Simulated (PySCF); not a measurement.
# ReCl₆ (-2): ligand-field states

Wanted: ligand-field states for ReCl₆ (-2).

Programs: PySCF 2.14.0, with routines of our own; each step states its level. All values are computed. Atoms count from 0.

## 1. The starting structure

7 atoms, charge -2, states of the metal's open shell are computed; geometry from: model start, shaken.

## 2. Relaxing the molecule at PBE0-D3(BJ)/def2-SVP

The job: settings as JSON, then the geometry in Å.

```
{"job": {"xc": "PBE0", "basis": "def2-SVP", "d3": "d3bj", "grid": 1, "maxiter": 45, "solvent": "water", "kind": "geom"}, "charge": -2, "metal": "Re", "open_shell": "d3"}
Re     0.000020     0.004480    -0.004110
Cl    -0.013360    -0.006820     2.325130
Cl     0.000900     0.020100    -2.347380
Cl     2.330690     0.007350     0.005350
Cl    -2.338420    -0.013960    -0.000440
Cl     0.010430     2.319840    -0.006860
Cl    -0.028520    -2.359340    -0.027630
```

Started as:

```
> OMP_NUM_THREADS=1 python lf_run.py task.json out
```

One launch serves the whole session: the jobs run in the order shown.

Standard output:

```text
step   0  E = -2838.31672207  max force = 0.021460
step   1  E = -2838.32221710  max force = 0.003330
step   2  E = -2838.32204232  max force = 0.002913
step   3  E = -2838.32260404  max force = 0.001001
step   4  E = -2838.32262031  max force = 0.000605
step   5  E = -2838.32268009  max force = 0.001177
step   6  E = -2838.31731658  max force = 0.016598
step   7  E = -2838.32137091  max force = 0.009262
step   8  E = -2838.32251509  max force = 0.005099
step   9  E = -2838.32276114  max force = 0.003761
step  10  E = -2838.32288598  max force = 0.002899
step  11  E = -2838.32294499  max force = 0.001441
step  12  E = -2838.32297258  max force = 0.000749
step  13  E = -2838.32296639  max force = 0.000733
step  14  E = -2838.32300243  max force = 0.000919
step  15  E = -2838.32287860  max force = 0.001567
step  16  E = -2838.32288763  max force = 0.001435
step  17  E = -2838.32289207  max force = 0.001272
step  18  E = -2838.32289791  max force = 0.000505
step  19  E = -2838.32289557  max force = 0.000294
optimisation converged
```

Run time: 8.9 min. Hardware: 1 thread of Arm Neoverse V1, shared host; peak memory 1.1 GiB.

The steps of the relaxation: (the energy doesn't fall at every step)

```csv
step,energy from step 0 (eV),largest force component (eV/Å)
0,0.0000,1.1035
1,-0.1495,0.1712
2,-0.1448,0.1498
3,-0.1601,0.0515
4,-0.1605,0.0311
5,-0.1621,0.0605
6,-0.0162,0.8535
7,-0.1265,0.4763
8,-0.1576,0.2622
9,-0.1643,0.1934
10,-0.1677,0.1491
11,-0.1693,0.0741
12,-0.1701,0.0385
13,-0.1699,0.0377
14,-0.1709,0.0473
15,-0.1675,0.0806
16,-0.1678,0.0738
17,-0.1679,0.0654
18,-0.1681,0.0260
19,-0.1680,0.0151
```

Distances of close pairs at the start and the end, largest changes first:

```csv
bond,before (Å),after (Å),change (Å)
Re0–Cl5,2.315,2.397,+0.082
Re0–Cl1,2.329,2.397,+0.067
Re0–Cl3,2.331,2.395,+0.064
Re0–Cl4,2.339,2.395,+0.056
Re0–Cl2,2.343,2.397,+0.053
Re0–Cl6,2.364,2.397,+0.033
```

The end geometry stands in the next job.

```csv
at the end point,value
point group (found at 0.08 Å tolerance),Oh
"rotational constants (GHz, main isotopes)","0.630, 0.629, 0.629"
⟨S²⟩,3.769
```

## 3. Ligand-field states: state-averaged CASSCF in water

The job: settings as JSON, then the geometry in Å.

```
{"job": {"kind": "lf", "basis": {"metal": "x2c-TZVPall", "ligand": "x2c-SVPall"}, "nevpt": true, "solvent": "water"}, "charge": -2, "metal": "Re", "open_shell": "d3"}
Re     0.000000     0.000000     0.000000
Cl    -0.000000    -0.000000     2.396215
Cl     0.000000     0.000000    -2.396215
Cl     2.396215    -0.000000     0.000000
Cl    -2.396215     0.000000    -0.000000
Cl     0.000000     2.396215    -0.000000
Cl    -0.000000    -2.396215     0.000000
```

With the program's defaults for keys left out, this is: state-averaged CASSCF of the metal d shell, SC-NEVPT2 on the averaged canonical orbitals, state-interaction spin-orbit coupling.

Standard output:

```text
basis functions 189, electrons 179, active (3e, 5o)
stage 1: DIIS on the effective Fock matrix, level shift 0.30
cycle   1  E = -19451.2720777406  dE = -1.945e+04  max|g| = 2.358e+00
cycle   2  E = -19452.2631304010  dE = -9.911e-01  max|g| = 1.423e+00
cycle   3  E = -19454.6020366375  dE = -2.339e+00  max|g| = 7.911e-01
cycle   4  E = -19455.2278596965  dE = -6.258e-01  max|g| = 2.024e-01
cycle   5  E = -19455.2702444352  dE = -4.238e-02  max|g| = 5.736e-02
cycle   6  E = -19455.2750676309  dE = -4.823e-03  max|g| = 1.229e-02
cycle   7  E = -19455.2758860024  dE = -8.184e-04  max|g| = 1.042e-02
cycle   8  E = -19455.2761148115  dE = -2.288e-04  max|g| = 5.272e-03
cycle   9  E = -19455.2761720138  dE = -5.720e-05  max|g| = 3.394e-03
cycle  10  E = -19455.2761895228  dE = -1.751e-05  max|g| = 2.363e-03
cycle  11  E = -19455.2761957211  dE = -6.198e-06  max|g| = 1.533e-03
cycle  12  E = -19455.2761982918  dE = -2.571e-06  max|g| = 8.327e-04
cycle  13  E = -19455.2761987477  dE = -4.558e-07  max|g| = 7.150e-04
cycle  14  E = -19455.2761991012  dE = -3.535e-07  max|g| = 5.095e-04
cycle  15  E = -19455.2761992481  dE = -1.469e-07  max|g| = 3.903e-04
cycle  16  E = -19455.2761993316  dE = -8.355e-08  max|g| = 2.996e-04
cycle  17  E = -19455.2761993750  dE = -4.338e-08  max|g| = 2.355e-04
cycle  18  E = -19455.2761994025  dE = -2.743e-08  max|g| = 1.795e-04
cycle  19  E = -19455.2761994183  dE = -1.586e-08  max|g| = 1.243e-04
cycle  20  E = -19455.2761994278  dE = -9.521e-09  max|g| = 1.100e-04
cycle  21  E = -19455.2761994337  dE = -5.857e-09  max|g| = 8.214e-05
cycle  22  E = -19455.2761994372  dE = -3.540e-09  max|g| = 6.849e-05
cycle  23  E = -19455.2761994394  dE = -2.179e-09  max|g| = 5.378e-05
cycle  24  E = -19455.2761994408  dE = -1.346e-09  max|g| = 4.193e-05
cycle  25  E = -19455.2761994416  dE = -8.404e-10  max|g| = 3.273e-05
cycle  26  E = -19455.2761994421  dE = -4.911e-10  max|g| = 2.552e-05
cycle  27  E = -19455.2761994424  dE = -3.201e-10  max|g| = 1.993e-05
cycle  28  E = -19455.2761994426  dE = -1.710e-10  max|g| = 1.554e-05
cycle  29  E = -19455.2761994427  dE = -1.201e-10  max|g| = 1.220e-05
cycle  30  E = -19455.2761994428  dE = -5.457e-11  max|g| = 9.550e-06
converged average energy = -19455.2761994428

 mult deg   label        CASSCF/cm-1   NEVPT2/cm-1
   4   1   4A2g                0.0           0.0
   2   2   2Eg             12692.9       11489.3
   2   3   2T1g            13223.9       11870.3
   2   3   2T2g            20406.4       18229.2
   4   3   4T2g            27138.8       30089.0
   4   3   4T1g            33670.6       35111.5
   2   1   2A1g            36935.6       38930.1
   2   3   2T2g            37770.2       39156.6
   2   3   2T1g            38999.1       40369.2
   2   2   2Eg             40637.6       41750.8
   2   3   2T1g            42647.3       42773.4
   2   3   2T2g            47028.3       45969.4
   2   1   2A2g            48902.7       47805.7
   2   2   2Eg             58255.6       55520.9
   4   3   4T1g            56703.4       60912.3
   2   3   2T1g            64947.1       68275.5
   2   3   2T2g            65726.5       68280.8
   2   3   2T1g            70034.7       71052.6
   2   3   2T2g            81613.3       79527.7
   2   2   2Eg             95582.4       98168.3

spin-orbit levels / cm-1
      0.00  x4  4A2g 0.94 2T2g 0.04
  10685.30  x4  2T1g 0.40 2Eg 0.39 2T2g 0.14
  11742.62  x4  2Eg 0.51 2T1g 0.46
  12612.57  x2  2T1g 0.97
  19399.85  x2  2T2g 0.94 4T1g 0.04
  20328.12  x4  2T2g 0.75 2T1g 0.11 2Eg 0.06
  29713.26  x2  4T2g 0.95
  30241.41  x4  4T2g 0.83 4T1g 0.08 2T2g 0.03
  30798.15  x4  4T2g 0.79 4T1g 0.14
  31575.68  x2  4T2g 0.88 4T1g 0.08 2T1g 0.04
  34827.00  x2  4T1g 0.73 2A1g 0.16 4T2g 0.06
  35983.21  x4  4T1g 0.75 2T2g 0.08 2T1g 0.07
  36403.30  x2  4T1g 0.79 2T2g 0.13 2T2g 0.04
  37226.35  x4  4T1g 0.79 4T2g 0.15
  39322.95  x2  2T1g 0.65 2A1g 0.17 2T1g 0.05
  39620.16  x4  2T2g 0.62 4T1g 0.11 2Eg 0.11
  39778.70  x2  2T2g 0.79 4T1g 0.14 2T2g 0.03
  41525.36  x2  2A1g 0.61 2T1g 0.25 4T1g 0.11
  42325.79  x4  2T1g 0.86 4T1g 0.04
  43897.67  x4  2Eg 0.80 2T2g 0.08 2T1g 0.04
```

Run time: 42 s. Hardware: 1 thread of Arm Neoverse V1, shared host; peak memory 0.82 GiB.

Warnings kept with the result: strongly covalent, metal-shell active space is small for this complex.

Key values:

```csv
quantity,value
spin-orbit constant ζ,2809 cm⁻¹
```

Powder susceptibility:

```csv
T (K),χT (cm³ K/mol),μ(eff)
2,1.462,3.42
5,1.462,3.42
10,1.462,3.42
20,1.462,3.42
30,1.463,3.42
50,1.463,3.42
75,1.464,3.42
100,1.465,3.42
150,1.467,3.42
200,1.468,3.43
250,1.470,3.43
300,1.472,3.43
```

The fields below are evaluated on a grid from the run's orbitals.

The spin density lies nearest to Re0 83 %.

## 4. Ligand-field states: state-averaged CASSCF (basis x2c-TZVPall) in water

The job: settings as JSON, then the geometry in Å.

```
{"job": {"kind": "lf", "basis": "x2c-TZVPall", "nevpt": true, "solvent": "water"}, "charge": -2, "metal": "Re", "open_shell": "d3"}
Re     0.000000     0.000000     0.000000
Cl    -0.000000    -0.000000     2.396215
Cl     0.000000     0.000000    -2.396215
Cl     2.396215    -0.000000     0.000000
Cl    -2.396215     0.000000    -0.000000
Cl     0.000000     2.396215    -0.000000
Cl    -0.000000    -2.396215     0.000000
```

Level: state-averaged CASSCF of the metal d shell, SC-NEVPT2 on the averaged canonical orbitals, state-interaction spin-orbit coupling.

Standard output:

```text
basis functions 303, electrons 179, active (3e, 5o)
stage 1: DIIS on the effective Fock matrix, level shift 0.30
cycle   1  E = -19451.4588285528  dE = -1.945e+04  max|g| = 2.176e+00
cycle   2  E = -19452.6592017609  dE = -1.200e+00  max|g| = 1.357e+00
cycle   3  E = -19455.3703649147  dE = -2.711e+00  max|g| = 8.697e-01
cycle   4  E = -19456.2994884295  dE = -9.291e-01  max|g| = 7.706e-02
cycle   5  E = -19456.3082298518  dE = -8.741e-03  max|g| = 1.370e-02
cycle   6  E = -19456.3095885201  dE = -1.359e-03  max|g| = 8.936e-03
cycle   7  E = -19456.3099616123  dE = -3.731e-04  max|g| = 5.290e-03
cycle   8  E = -19456.3100753397  dE = -1.137e-04  max|g| = 4.080e-03
cycle   9  E = -19456.3101154697  dE = -4.013e-05  max|g| = 2.346e-03
cycle  10  E = -19456.3101277886  dE = -1.232e-05  max|g| = 9.902e-04
cycle  11  E = -19456.3101306122  dE = -2.824e-06  max|g| = 6.056e-04
cycle  12  E = -19456.3101312668  dE = -6.546e-07  max|g| = 3.859e-04
cycle  13  E = -19456.3101315302  dE = -2.634e-07  max|g| = 2.593e-04
cycle  14  E = -19456.3101315982  dE = -6.803e-08  max|g| = 1.935e-04
cycle  15  E = -19456.3101316318  dE = -3.359e-08  max|g| = 1.256e-04
cycle  16  E = -19456.3101316448  dE = -1.297e-08  max|g| = 9.803e-05
cycle  17  E = -19456.3101316517  dE = -6.916e-09  max|g| = 7.257e-05
cycle  18  E = -19456.3101316550  dE = -3.361e-09  max|g| = 5.113e-05
cycle  19  E = -19456.3101316565  dE = -1.444e-09  max|g| = 3.351e-05
cycle  20  E = -19456.3101316574  dE = -8.949e-10  max|g| = 2.971e-05
cycle  21  E = -19456.3101316579  dE = -5.421e-10  max|g| = 1.884e-05
cycle  22  E = -19456.3101316582  dE = -3.092e-10  max|g| = 1.832e-05
cycle  23  E = -19456.3101316584  dE = -1.892e-10  max|g| = 1.493e-05
cycle  24  E = -19456.3101316585  dE = -1.128e-10  max|g| = 1.106e-05
cycle  25  E = -19456.3101316586  dE = -6.185e-11  max|g| = 9.511e-06
converged average energy = -19456.3101316586

 mult deg   label        CASSCF/cm-1   NEVPT2/cm-1
   4   1   4A2g                0.0           0.0
   2   2   2Eg             12626.7       11253.1
   2   3   2T1g            13210.2       11634.9
   2   3   2T2g            20351.1       17829.0
   4   3   4T2g            26814.6       29019.6
   4   3   4T1g            33282.2       33754.2
   2   1   2A1g            36591.7       37741.7
   2   3   2T2g            37312.6       37794.3
   2   3   2T1g            38591.1       39051.5
   2   2   2Eg             40268.2       40449.9
   2   3   2T1g            42155.1       41216.4
   2   3   2T2g            46535.7       44340.1
   2   1   2A2g            48463.1       46107.4
   2   2   2Eg             57774.7       53659.2
   4   3   4T1g            56151.1       58758.5
   2   3   2T2g            64976.3       65720.7
   2   3   2T1g            64294.5       65874.4
   2   3   2T1g            69258.7       68364.8
   2   3   2T2g            80672.2       76213.6
   2   2   2Eg             94673.5       94440.0

spin-orbit levels / cm-1
      0.00  x4  4A2g 0.94 2T2g 0.04
  10430.55  x4  2T1g 0.39 2Eg 0.39 2T2g 0.15
  11518.49  x4  2Eg 0.51 2T1g 0.46
  12385.56  x2  2T1g 0.96
  18985.57  x2  2T2g 0.94 4T1g 0.04
  19962.19  x4  2T2g 0.74 2T1g 0.11 2Eg 0.06
  28664.22  x2  4T2g 0.94
  29181.90  x4  4T2g 0.82 4T1g 0.09 2T2g 0.04
  29712.61  x4  4T2g 0.78 4T1g 0.15
  30504.39  x2  4T2g 0.86 4T1g 0.09 2T1g 0.04
  33534.41  x2  4T1g 0.72 2A1g 0.16 4T2g 0.07
  34658.48  x4  4T1g 0.73 2T2g 0.08 2T1g 0.07
  35091.43  x2  4T1g 0.78 2T2g 0.13 2T2g 0.04
  35939.92  x4  4T1g 0.78 4T2g 0.16
  38047.02  x2  2T1g 0.66 2A1g 0.16 2T1g 0.06
  38287.66  x4  2T2g 0.61 4T1g 0.12 2Eg 0.10
  38424.33  x2  2T2g 0.78 4T1g 0.15 2T2g 0.03
  40310.10  x2  2A1g 0.62 2T1g 0.24 4T1g 0.11
  41022.17  x4  2T1g 0.84 4T1g 0.04 2T1g 0.03
  42606.77  x4  2Eg 0.80 2T1g 0.07 2T2g 0.06
```

Wall time 87 s (1 thread of Arm Neoverse V1, shared host); peak memory 1.3 GiB.

Warnings kept with the result: strongly covalent, metal-shell active space is small for this complex.

From this job:

```csv
quantity,value
spin-orbit constant ζ,2793 cm⁻¹
```

Powder susceptibility:

```csv
T (K),χT (cm³ K/mol),μ(eff)
2,1.447,3.40
20,1.447,3.40
100,1.450,3.40
300,1.457,3.41
```

## 5. Ligand-field states: state-averaged CASSCF (avg hs) in water

The job, as its differences from that of step 4:

```diff
@@ -1,2 +1,2 @@
-{"job": {"kind": "lf", "basis": "x2c-TZVPall", "nevpt": true, "solvent": "water"}, "charge": -2, "metal": "Re", "open_shell": "d3"}
+{"job": {"kind": "lf", "basis": {"metal": "x2c-TZVPall", "ligand": "x2c-SVPall"}, "nevpt": true, "solvent": "water", "avg": "hs"}, "charge": -2, "metal": "Re", "open_shell": "d3"}
 Re     0.000000     0.000000     0.000000
```

Method: state-averaged CASSCF of the metal d shell, SC-NEVPT2 on the averaged canonical orbitals, state-interaction spin-orbit coupling.

Standard output:

```text
basis functions 189, electrons 179, active (3e, 5o)
stage 1: DIIS on the effective Fock matrix, level shift 0.30
cycle   1  E = -19451.2975136927  dE = -1.945e+04  max|g| = 2.358e+00
cycle   2  E = -19452.4052570773  dE = -1.108e+00  max|g| = 1.383e+00
cycle   3  E = -19454.7305591817  dE = -2.325e+00  max|g| = 7.509e-01
cycle   4  E = -19455.2419806922  dE = -5.114e-01  max|g| = 2.640e-01
cycle   5  E = -19455.3051401600  dE = -6.316e-02  max|g| = 9.053e-02
cycle   6  E = -19455.3154842177  dE = -1.034e-02  max|g| = 2.247e-02
cycle   7  E = -19455.3168761400  dE = -1.392e-03  max|g| = 1.866e-02
cycle   8  E = -19455.3174136216  dE = -5.375e-04  max|g| = 8.438e-03
cycle   9  E = -19455.3175040337  dE = -9.041e-05  max|g| = 6.791e-03
cycle  10  E = -19455.3175454531  dE = -4.142e-05  max|g| = 4.787e-03
cycle  11  E = -19455.3175638522  dE = -1.840e-05  max|g| = 3.243e-03
...
cycle  33  E = -19455.3175782136  dE = -3.605e-09  max|g| = 7.853e-05
cycle  34  E = -19455.3175782163  dE = -2.667e-09  max|g| = 7.774e-05
cycle  35  E = -19455.3175782183  dE = -1.994e-09  max|g| = 6.933e-05
cycle  36  E = -19455.3175782197  dE = -1.459e-09  max|g| = 5.992e-05
cycle  37  E = -19455.3175782208  dE = -1.077e-09  max|g| = 5.200e-05
cycle  38  E = -19455.3175782216  dE = -8.004e-10  max|g| = 4.325e-05
cycle  39  E = -19455.3175782222  dE = -6.112e-10  max|g| = 3.923e-05
cycle  40  E = -19455.3175782226  dE = -4.293e-10  max|g| = 3.409e-05
stage 2: quasi-Newton rotations from the point of smallest gradient
cycle  42  E = -19455.3175782232  dE = -5.348e-10  max|g| = 2.856e-05
cycle  43  E = -19455.3175782240  dE = -8.367e-10  max|g| = 3.421e-06
converged average energy = -19455.3175782240

 mult deg   label        CASSCF/cm-1   NEVPT2/cm-1
   4   1   4A2g                0.0           0.0
   2   2   2Eg             13096.9       11640.8
   2   3   2T1g            13616.4       12023.6
   2   3   2T2g            20987.5       18463.9
   4   3   4T2g            27256.2       30117.7
   4   3   4T1g            33895.3       35182.9
   2   1   2A1g            37380.4       39077.7
   2   3   2T2g            38208.9       39307.7
   2   3   2T1g            39480.3       40536.4
   2   2   2Eg             41173.8       41924.2
   2   3   2T1g            43175.8       42954.6
   2   3   2T2g            47723.5       46171.9
   2   1   2A2g            49553.9       48022.5
   2   2   2Eg             59223.7       55842.5
   4   3   4T1g            57117.3       60921.9
   2   3   2T2g            66301.3       68369.6
   2   3   2T1g            65571.6       68390.0
   2   3   2T1g            70751.3       71166.1
   2   3   2T2g            82483.0       79686.1
   2   2   2Eg             96498.7       98155.7

spin-orbit levels / cm-1
      0.00  x4  4A2g 0.94 2T2g 0.04
  10807.38  x4  2T1g 0.40 2Eg 0.39 2T2g 0.15
  11894.25  x4  2Eg 0.51 2T1g 0.46
  12794.20  x2  2T1g 0.97
  19670.95  x2  2T2g 0.94 4T1g 0.04
  20623.27  x4  2T2g 0.75 2T1g 0.11 2Eg 0.06
  29748.63  x2  4T2g 0.95
  30284.19  x4  4T2g 0.82 4T1g 0.08 2T2g 0.03
  30844.01  x4  4T2g 0.79 4T1g 0.14
  31648.55  x2  4T2g 0.87 4T1g 0.08 2T1g 0.04
  34912.41  x2  4T1g 0.72 2A1g 0.17 4T2g 0.06
  36095.53  x4  4T1g 0.74 2T2g 0.08 2T1g 0.07
  36521.92  x2  4T1g 0.78 2T2g 0.13 2T2g 0.04
  37379.57  x4  4T1g 0.79 4T2g 0.16
  39475.64  x2  2T1g 0.66 2A1g 0.16 2T1g 0.05
  39797.41  x4  2T2g 0.61 4T1g 0.12 2Eg 0.11
  39960.33  x2  2T2g 0.78 4T1g 0.15 2T2g 0.03
  41755.16  x2  2A1g 0.61 2T1g 0.25 4T1g 0.12
  42555.10  x4  2T1g 0.85 4T1g 0.04 2T1g 0.03
  44149.68  x4  2Eg 0.80 2T2g 0.09 2T1g 0.04
```

Run time: 48 s. Hardware: 1 thread of Arm Neoverse V1, shared host; peak memory 0.82 GiB.

Warnings kept with the result: strongly covalent, metal-shell active space is small for this complex.

In short:

```csv
quantity,value
spin-orbit constant ζ,2867 cm⁻¹
```

Powder susceptibility:

```csv
T (K),χT (cm³ K/mol),μ(eff)
2,1.444,3.40
20,1.444,3.40
100,1.447,3.40
300,1.454,3.41
```

## 6. Ligand field across the series

From the NEVPT2 states (cm⁻¹; the spread is that of the fitted one-electron ligand-field levels):

```csv
step,setting,ground state,next state,orbital spread,Racah B,ζ,"μ(eff), 300 K"
3,as given,4A2g,2Eg at 11489,29050,551,2809,3.43
4,basis x2c-TZVPall,4A2g,2Eg at 11253,28018,526,2793,3.41
5,avg hs,4A2g,2Eg at 11641,29010,561,2867,3.41
```

## 7. Summary of results

| quantity | value |
| --- | --- |
| point group | Oh |
| rotational constants (main isotopes) | 0.63, 0.63, 0.63 GHz |
| spin-orbit constant ζ (step 3, state-averaged CASSCF in water) | 2809 cm⁻¹ |
| ground multiplicity, μ(eff) at 300 K (step 3, 6 donors at 2.40 Å) | 4, 3.43 μB |
| ground multiplicity, μ(eff) at 300 K (step 4, 6 donors at 2.40 Å) | 4, 3.41 μB |
| ground multiplicity, μ(eff) at 300 K (step 5, 6 donors at 2.40 Å) | 4, 3.41 μB |

Over 19 steps the energy fell by 0.168 eV; of the close pairs, Re0–Cl5 changed most, 2.315 to 2.397 Å. No frequency check was run at this level, so the end point may be a saddle. In step 3, χT goes from 1.46 at 2 K to 1.47 cm³ K/mol at 300 K: nearly flat, so one level governs the whole range. The bonding is strongly covalent, and an active space of the metal's shell alone is small for it, so these values are rough.
